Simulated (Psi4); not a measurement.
**UPBE/6-311++G(3df,3pd) (density fitting, sweep point 9) run of SiHClOF (SMILES O[Si](F)Cl)**

Aim: the vertical ionisation energy of SiHClOF at UPBE/6-311++G(3df,3pd) (density fitting, sweep point 9), from 2 runs. 

The results are computed with Psi4 1.11.

### Step 1. Starting point

SiHClOF has 5 atoms, charge 0, and is taken as a doublet. As SMILES, `O[Si](F)Cl`. The coordinates come from a PBE0-D4/def2-TZVP relaxation. This is one conformer, not always the lowest.

Bond lengths: O1–Si2 1.630 Å, Si2–F3 1.596 Å, Si2–Cl4 2.040 Å, O1–H5 0.960 Å. Angles: O1–Si2–F3 109.7°, O1–Si2–Cl4 106.8°, F3–Si2–Cl4 108.8°, Si2–O1–H5 117.9°.

### Step 2. The energy at UPBE/6-311++G(3df,3pd) (density fitting, sweep point 9)

job.in

```
memory 1.6 GB

molecule {
  0 2
  O     -0.00661404     2.15674443    -0.02551130
  Si     0.14796556    -0.80634614     0.80445641
  F      1.85098674    -2.32833156    -1.16558307
  Cl    -3.44893915    -2.18773593     0.66745127
  H      1.55070926     3.02658536    -0.35867002
  units au
  symmetry c1
}

set {
  basis                6-311++G(3df,3pd)
  reference            uks
  puream               true
  scf_type             df
  dft_radial_points    99
  dft_spherical_points 590
  maxiter              150
}

energy("pbe")
print_variables()
```

The run is started by

```
$ psi4 -i job.in -o job.out -n 1
```

job.out:

```text
[...]
  Running in c1 symmetry.
[...]
  Nuclear repulsion =  217.611250544756160
[...]
  Multiplicity = 2
[...]
  Nalpha       = 25
  Nbeta        = 24
[...]
    Number of basis functions: 190
[...]
   @DF-UKS iter   1:  -924.74899982947602   -1.97357e-02   5.13638e-03 ADIIS/DIIS
[...]
   @DF-UKS iter  10:  -925.06674243121552   -5.88018e-08   8.87193e-07 DIIS
[...]
   @S^2 Observed:                7.515734390E-01
[...]
    Orbital Energies [Eh]
    ---------------------
    Alpha Occupied:
       1A   -100.702028     2A    -65.480444     3A    -24.267301
       4A    -18.788535     5A     -9.196286     6A     -7.019933
       7A     -7.013545     8A     -7.013161     9A     -5.129234
      10A     -3.541177    11A     -3.540563    12A     -3.539094
      13A     -1.110545    14A     -0.960557    15A     -0.772817
      16A     -0.542450    17A     -0.478839    18A     -0.418763
      19A     -0.408801    20A     -0.390508    21A     -0.363863
      22A     -0.334118    23A     -0.311068    24A     -0.307525
      25A     -0.208219
    Alpha Virtual:
[...]
  @DF-UKS Final Energy:  -925.06674243121552
   => Energetics <=
    Nuclear Repulsion Energy =            217.6112505447561603
    One-Electron Energy =               -1713.6242927635935303
    Two-Electron Energy =                 639.1195555018093728
    DFT Exchange-Correlation Energy =     -68.1732557141874906
    Empirical Dispersion Energy =           0.0000000000000000
    VV10 Nonlocal Energy =                  0.0000000000000000
    Total Energy =                       -925.0667424312155163
[...]
 Multipole Moments:
 ------------------------------------------------------------------------------------
     Multipole            Electronic (a.u.)      Nuclear  (a.u.)        Total (a.u.)
 ------------------------------------------------------------------------------------
 L = 1.  Multiply by 2.5417464519 to convert [e a0] to [Debye]
 Dipole X            :         -0.5983169            1.1356705            0.5373536
 Dipole Y            :         -2.7054202            3.2137269            0.5083067
 Dipole Z            :         -0.0644377            0.1995461            0.1351083
 Magnitude           :                                                    0.7519167
[...]
```

It took 24 s on 1 thread of Intel Xeon 6975P-C (Granite Rapids), shared host; peak memory 0.92 GiB.

### Step 3. The singlet cation at the same level

job.in

```
memory 1600 mb

molecule {
  1 1
  O     -0.00661404     2.15674443    -0.02551130
  Si     0.14796556    -0.80634614     0.80445641
  F      1.85098674    -2.32833156    -1.16558307
  Cl    -3.44893915    -2.18773593     0.66745127
  H      1.55070926     3.02658536    -0.35867002
  units bohr
  symmetry c1
}

set basis 6-311++G(3df,3pd)
set reference rks
set puream true
set scf_type df
set dft_radial_points 99
set dft_spherical_points 590

energy('pbe')
print_variables()
```

The run is started by

```
$ psi4 -n 1 job.in job.out
```

job.out:

```text
[...]
  Running in c1 symmetry.
[...]
  Nuclear repulsion =  217.611250544756160
[...]
  Multiplicity = 1
[...]
  Nalpha       = 24
  Nbeta        = 24
[...]
    Number of basis functions: 190
[...]
   @DF-RKS iter   1:  -924.45580891744521    2.73455e-01   4.78891e-03 ADIIS/DIIS
[...]
   @DF-RKS iter  10:  -924.73522747666038   -2.45785e-07   4.91234e-07 DIIS
[...]
    Orbital Energies [Eh]
    ---------------------
    Doubly Occupied:
       1A   -100.955695     2A    -65.783785     3A    -24.517269
       4A    -19.045372     5A     -9.446579     6A     -7.272697
       7A     -7.263332     8A     -7.262133     9A     -5.427659
      10A     -3.842453    11A     -3.837348    12A     -3.835900
      13A     -1.351191    14A     -1.203840    15A     -1.009756
      16A     -0.783284    17A     -0.717198    18A     -0.655239
      19A     -0.645250    20A     -0.627748    21A     -0.602392
      22A     -0.570408    23A     -0.540649    24A     -0.534889
[...]
  @DF-RKS Final Energy:  -924.73522747666038
   => Energetics <=
    Nuclear Repulsion Energy =            217.6112505447561603
    One-Electron Energy =               -1701.1233443888286274
    Two-Electron Energy =                 626.5979019834107930
    DFT Exchange-Correlation Energy =     -67.8210356159986105
    Empirical Dispersion Energy =           0.0000000000000000
    VV10 Nonlocal Energy =                  0.0000000000000000
    Total Energy =                       -924.7352274766603841
[...]
 Multipole Moments:
 ------------------------------------------------------------------------------------
     Multipole            Electronic (a.u.)      Nuclear  (a.u.)        Total (a.u.)
 ------------------------------------------------------------------------------------
 L = 1.  Multiply by 2.5417464519 to convert [e a0] to [Debye]
 Dipole X            :         -0.1900369            1.1356705            0.9456336
 Dipole Y            :         -2.5148749            3.2137269            0.6988519
 Dipole Z            :          0.6493032            0.1995461            0.8488493
 Magnitude           :                                                    1.4502282
[...]
```

Run time: 13 s. Hardware: 1 thread of Intel Xeon 6975P-C (Granite Rapids), shared host; peak memory 0.91 GiB.

### Step 4. Results

Level: UPBE/6-311++G(3df,3pd) (density fitting, sweep point 9).

| quantity | value |
| --- | --- |
| doublet SiHClOF: total energy | -925.06674 Eh |
| doublet SiHClOF: dipole moment | 1.91 D |
| doublet SiHClOF: HOMO energy (highest over α and β) | -5.67 eV |
| doublet SiHClOF: LUMO energy (lowest over α and β) | -3.88 eV |
| doublet SiHClOF: ⟨S²⟩ | 0.752 |
| singlet cation: total energy | -924.73523 Eh |
| singlet cation: HOMO energy | -14.56 eV |
| singlet cation: LUMO energy | -12.18 eV |
| singlet cation: HOMO–LUMO gap | 2.38 eV |
| vertical ionisation energy (to the singlet cation) | 9.021 eV |

What this shows: Removing an electron at fixed nuclei costs 9.02 eV (208 kcal/mol). Only the singlet of the ionised species was computed; a triplet could lie lower.
